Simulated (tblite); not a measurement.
# C6H8F3P: the cost of one run

The runs use tblite 0.8.0 and PySCF 2.14.0, with density-fitted response routines of our own; the level of theory stands in each step. All values are computed, except where a source is named. Atoms count from 0, in the outputs and in this text.

### Step 1. The starting structure

18 atoms, charge 0, multiplicity 1; geometry from: force field or distance geometry start.

Bonds of the start (Å): C0–P1 1.59, P1–C2 1.79, C2–F3 1.35, C2–C4 1.31, C4–F5 1.36, C4–F6 1.36, P1–C7 1.81, C7–C8 1.51, C8–C9 1.53, C8–P1 1.78, C0–H10 1.10, C0–H11 1.10, C7–H12 1.10, C7–H13 1.09, C8–H14 1.11, C9–H15 1.09, C9–H16 1.11, C9–H17 1.12.

### Step 2. Optimising the geometry with GFN2-xTB

Job settings and geometry (Å):

```
{"job": {"kind": "relax", "xc": "GFN2-xTB", "basis": "xTB"}, "charge": 0, "multiplicity": 1}
C      0.114900     1.634300     0.901600
P      0.353800     0.164800     0.335500
C      2.043900    -0.381400     0.122400
F      2.565600    -1.279100     0.991800
C      2.834200     0.028700    -0.840600
F      2.469600     0.918900    -1.800700
F      4.101800    -0.456800    -0.914300
C     -0.727300    -1.213600     0.789000
C     -0.987700    -0.579800    -0.561500
C     -2.300300     0.198600    -0.530000
H      0.416100     2.504100     0.302900
H     -0.376900     1.815400     1.873100
H     -0.309400    -2.224700     0.708700
H     -1.464100    -1.119500     1.587900
H     -0.780400    -1.181000    -1.466000
H     -2.526600     0.668200    -1.490300
H     -2.295200     0.993900     0.238300
H     -3.140600    -0.484700    -0.259400
```

The run is started by

```
OMP_NUM_THREADS=1 python probes_run.py task.json out
```

The driver reads the jobs from task.json and runs them one after another.

Q: Estimate the wall time and peak memory of this first job on 1 thread of Arm Neoverse N1, shared host.

About 1.1 s, with a peak of 0.18 GiB.
